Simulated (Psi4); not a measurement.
# CH3BFNO (SMILES NC1(F)BO1): MP2/6-31G(d) (spherical functions)

Aim: the energy change on altering one bond length of CH3BFNO at MP2/6-31G* (spherical functions), from 2 runs. Input form: a QCSchema input.

The results are computed with Psi4 1.11.

1 further run of the same task is left out (set aside as unsound or not needed).

**1. The system as given**

The species is CH3BFNO (8 atoms), meant as a singlet with charge 0. SMILES: `NC1(F)BO1`. The shape is that of a PBE0-D4/def2-TZVP optimisation. This is one conformer, not always the lowest.

Bond lengths: N1–C2 1.387 Å, C2–F3 1.372 Å, C2–B4 1.510 Å, C2–O5 1.462 Å, B4–O5 1.335 Å, N1–H6 1.009 Å, N1–H7 1.013 Å, B4–H8 1.182 Å. Some angles: N1–C2–F3 113.8°, N1–C2–B4 127.1°, N1–C2–O5 115.3°, F3–C2–B4 118.6°, F3–C2–O5 108.3°, B4–C2–O5 53.3°, C2–B4–O5 61.5°, C2–O5–B4 65.2°, C2–N1–H6 112.2°, C2–N1–H7 112.6°.

**2. A single-point energy at MP2/6-31G(d) (spherical functions)**

Input file job.json:

```json
{
 "schema_name": "qcschema_input",
 "schema_version": 1,
 "molecule": {
  "schema_name": "qcschema_molecule",
  "schema_version": 2,
  "symbols": ["N", "C", "F", "B", "O", "H", "H", "H"],
  "geometry": [-0.81447196, 2.17016148, 0.34884344, 0.10223418, -0.11565124, -0.54726469, 0.23073556, -0.25076666, -3.13373283, 0.63797154, -2.47024999, 0.97339793, 2.54527212, -0.89384046, 0.48244708, -2.72026076, 2.21116854, 0.3994881, -0.14229638, 3.66909224, -0.63532592, 0.33485947, -4.42781728, 2.00670017],
  "molecular_charge": 0,
  "molecular_multiplicity": 1,
  "fix_symmetry": "c1",
  "fix_com": true,
  "fix_orientation": true
 },
 "driver": "energy",
 "model": {
  "method": "mp2",
  "basis": "6-31G*"
 },
 "keywords": {
  "puream": true,
  "e_convergence": 1e-09,
  "d_convergence": 1e-08,
  "scf_type": "pk",
  "num_frozen_docc": 5,
  "mp2_type": "conv"
 }
}
```

Launch:

```console
$ psi4 --qcschema job.json -n 1 --memory 1600MB
```

stdout:

```text
[...]
  Running in c1 symmetry.
[...]
  Nuclear repulsion =  167.411286307521351
[...]
  Multiplicity = 1
[...]
  Nalpha       = 19
  Nbeta        = 19
[...]
    Number of basis functions: 76
[...]
   @RHF iter   1:  -292.91740678588275   -6.72577e-01   6.41923e-03 DIIS/ADIIS
[...]
   @RHF iter  13:  -293.02462849064915   -1.42109e-12   4.26565e-09 DIIS
[...]
    Orbital Energies [Eh]
    ---------------------
    Doubly Occupied:
       1A    -26.288258     2A    -20.597195     3A    -15.570719
       4A    -11.386028     5A     -7.648267     6A     -1.609469
       7A     -1.416795     8A     -1.211389     9A     -0.873629
      10A     -0.765557    11A     -0.729826    12A     -0.706756
      13A     -0.671144    14A     -0.644707    15A     -0.618206
      16A     -0.557928    17A     -0.528960    18A     -0.444602
      19A     -0.422308
[...]
  @RHF Final Energy:  -293.02462849064915
   => Energetics <=
    Nuclear Repulsion Energy =            167.4112863075213511
    One-Electron Energy =                -735.4883456038694476
    Two-Electron Energy =                 275.0524308056989753
    Total Energy =                       -293.0246284906491496
[...]
 Multipole Moments:
 ------------------------------------------------------------------------------------
     Multipole            Electronic (a.u.)      Nuclear  (a.u.)        Total (a.u.)
 ------------------------------------------------------------------------------------
 L = 1.  Multiply by 2.5417464519 to convert [e a0] to [Debye]
 Dipole X            :        -18.9345442           18.0130584           -0.9214858
 Dipole Y            :          5.8654095           -5.8092072            0.0562024
 Dipole Z            :         18.7581552          -18.5478509            0.2103043
 Magnitude           :                                                    0.9468488
[...]
	SCS-MP2 Total Energy (a.u.)        :  -293.70819039243815
	SOS-MP2 Total Energy (a.u.)        :  -293.69650934501317
	SCSN-MP2 Total Energy (a.u.)       :  -293.35919141420999
[...]
	SOS-PI-MP2 Total Energy (a.u.)     :  -293.74819248765658
[...]
	MP2 Total Energy (a.u.)            :  -293.73155248728807
[...]
```

The result, in JSON:

```text
{
 "driver": "energy",
 "model": {
  "method": "mp2",
  "basis": "6-31G*"
 },
 "success": true,
 "return_result": -293.73155248728807,
 "properties": {
  "calcinfo_nbasis": 76,
  "calcinfo_nmo": 76,
  "calcinfo_nalpha": 19,
  "calcinfo_nbeta": 19,
  "calcinfo_natom": 8,
  "nuclear_repulsion_energy": 167.41128630752135,
  "return_energy": -293.73155248728807,
  "scf_one_electron_energy": -735.4883456038694,
  "scf_two_electron_energy": 275.052430805699,
  "scf_dipole_moment": [-0.9214857623197545, 0.05620238118230336, 0.21030430495060415],
  "scf_total_energy": -293.02462849064915,
  "scf_iterations": 13,
  "mp2_same_spin_correlation_energy": -0.19009257020504364,
  "mp2_opposite_spin_correlation_energy": -0.5168314264338649,
  "mp2_singles_energy": 0.0,
  "mp2_doubles_energy": -0.7069239966389085,
  "mp2_correlation_energy": -0.7069239966389205,
  "mp2_total_energy": -293.73155248728807
 }
}
```

Wall time 5.4 s (1 thread of Intel Xeon Platinum 8259CL at 2.50GHz (Skylake/Cascade Lake), shared host); peak memory 0.33 GiB.

**3. The distorted shape**

Input file ch3bfno.json:

```json
{
 "schema_name": "qcschema_input",
 "schema_version": 1,
 "molecule": {
  "schema_name": "qcschema_molecule",
  "schema_version": 2,
  "symbols": ["N", "C", "F", "B", "O", "H", "H", "H"],
  "geometry": [-0.95200245, 2.51309386, 0.48328234, 0.10223418, -0.11565124, -0.54726469, 0.23073556, -0.25076666, -3.13373283, 0.63797154, -2.47024999, 0.97339793, 2.54527212, -0.89384046, 0.48244708, -2.85779124, 2.55410092, 0.533927, -0.27982687, 4.01202462, -0.50088703, 0.33485947, -4.42781728, 2.00670017],
  "molecular_charge": 0,
  "molecular_multiplicity": 1,
  "fix_symmetry": "c1",
  "fix_com": true,
  "fix_orientation": true
 },
 "driver": "energy",
 "model": {
  "method": "mp2",
  "basis": "6-31G*"
 },
 "keywords": {
  "reference": "rhf",
  "puream": true,
  "e_convergence": 1e-09,
  "d_convergence": 1e-08,
  "scf_type": "pk",
  "num_frozen_docc": 5,
  "mp2_type": "conv"
 }
}
```

Launch:

```console
$ psi4 --qcschema ch3bfno.json -n 1 --memory 1600MB
```

stdout:

```text
[...]
  Running in c1 symmetry.
[...]
  Nuclear repulsion =  162.172174889364385
[...]
  Multiplicity = 1
[...]
  Nalpha       = 19
  Nbeta        = 19
[...]
    Number of basis functions: 76
[...]
   @RHF iter   1:  -292.88376828552140   -9.97298e-01   6.64669e-03 ADIIS/DIIS
[...]
   @RHF iter  13:  -292.99993115672839   -2.78533e-12   5.77217e-09 DIIS
[...]
    Orbital Energies [Eh]
    ---------------------
    Doubly Occupied:
       1A    -26.299895     2A    -20.609870     3A    -15.576656
       4A    -11.405776     5A     -7.657103     6A     -1.615455
       7A     -1.423794     8A     -1.154381     9A     -0.879206
      10A     -0.760086    11A     -0.710648    12A     -0.705052
      13A     -0.664088    14A     -0.650365    15A     -0.613841
      16A     -0.556733    17A     -0.525295    18A     -0.441775
      19A     -0.424378
[...]
  @RHF Final Energy:  -292.99993115672839
   => Energetics <=
    Nuclear Repulsion Energy =            162.1721748893643849
    One-Electron Energy =                -724.9954157984770973
    Two-Electron Energy =                 269.8233097523842616
    Total Energy =                       -292.9999311567283939
[...]
 Multipole Moments:
 ------------------------------------------------------------------------------------
     Multipole            Electronic (a.u.)      Nuclear  (a.u.)        Total (a.u.)
 ------------------------------------------------------------------------------------
 L = 1.  Multiply by 2.5417464519 to convert [e a0] to [Debye]
 Dipole X            :        -17.6110895           16.7752840           -0.8358055
 Dipole Y            :          2.6264278           -2.7228157           -0.0963880
 Dipole Z            :         17.5004414          -17.3379008            0.1625406
 Magnitude           :                                                    0.8569020
[...]
	SCS-MP2 Total Energy (a.u.)        :  -293.68901301769716
	SOS-MP2 Total Energy (a.u.)        :  -293.62573381812814
	SCSN-MP2 Total Energy (a.u.)       :  -293.33404533045302
[...]
	SOS-PI-MP2 Total Energy (a.u.)     :  -293.73003426169475
[...]
	MP2 Total Energy (a.u.)            :  -293.71127097326865
[...]
```

The result, in JSON:

```text
{
 "driver": "energy",
 "model": {
  "method": "mp2",
  "basis": "6-31G*"
 },
 "success": true,
 "return_result": -293.71127097326865,
 "properties": {
  "calcinfo_nbasis": 76,
  "calcinfo_nmo": 76,
  "calcinfo_nalpha": 19,
  "calcinfo_nbeta": 19,
  "calcinfo_natom": 8,
  "nuclear_repulsion_energy": 162.17217488936438,
  "return_energy": -293.71127097326865,
  "scf_one_electron_energy": -724.9954157984771,
  "scf_two_electron_energy": 269.82330975238426,
  "scf_dipole_moment": [-0.8358055295519264, -0.09638797861116988, 0.16254061471700965],
  "scf_total_energy": -292.9999311567284,
  "scf_iterations": 13,
  "mp2_same_spin_correlation_energy": -0.18983759870716518,
  "mp2_opposite_spin_correlation_energy": -0.521502217833106,
  "mp2_singles_energy": 0.0,
  "mp2_doubles_energy": -0.7113398165402712,
  "mp2_correlation_energy": -0.71133981654026,
  "mp2_total_energy": -293.71127097326865
 }
}
```

Wall time 5.4 s (1 thread of Intel Xeon Platinum 8259CL at 2.50GHz (Skylake/Cascade Lake), shared host); peak memory 0.33 GiB.

**4. Results**

Level: MP2/6-31G* (spherical functions), 5 core orbitals frozen.

| quantity | value |
| --- | --- |
| first shape: total energy | -293.73155 Eh |
| first shape: HOMO energy (Hartree–Fock orbitals) | -11.49 eV |
| first shape: LUMO energy (Hartree–Fock orbitals) | 3.64 eV |
| first shape: HOMO–LUMO gap (Hartree–Fock orbitals) | 15.13 eV |
| first shape: correlation energy (5 core orbitals frozen) | -706.9 mEh |
| distorted shape: total energy | -293.71127 Eh |
| distorted shape: HOMO energy (Hartree–Fock orbitals) | -11.55 eV |
| distorted shape: LUMO energy (Hartree–Fock orbitals) | 3.47 eV |
| distorted shape: HOMO–LUMO gap (Hartree–Fock orbitals) | 15.02 eV |
| distorted shape: correlation energy (5 core orbitals frozen) | -711.3 mEh |
| energy change with the N1–C2 bond stretched from 1.387 to 1.595 Å | 0.552 eV |

With the N1–C2 bond stretched from 1.387 to 1.595 Å the energy rises by 0.55 eV (53.2 kJ/mol). The first shape isn't relaxed at this level, so the change isn't measured from a minimum.
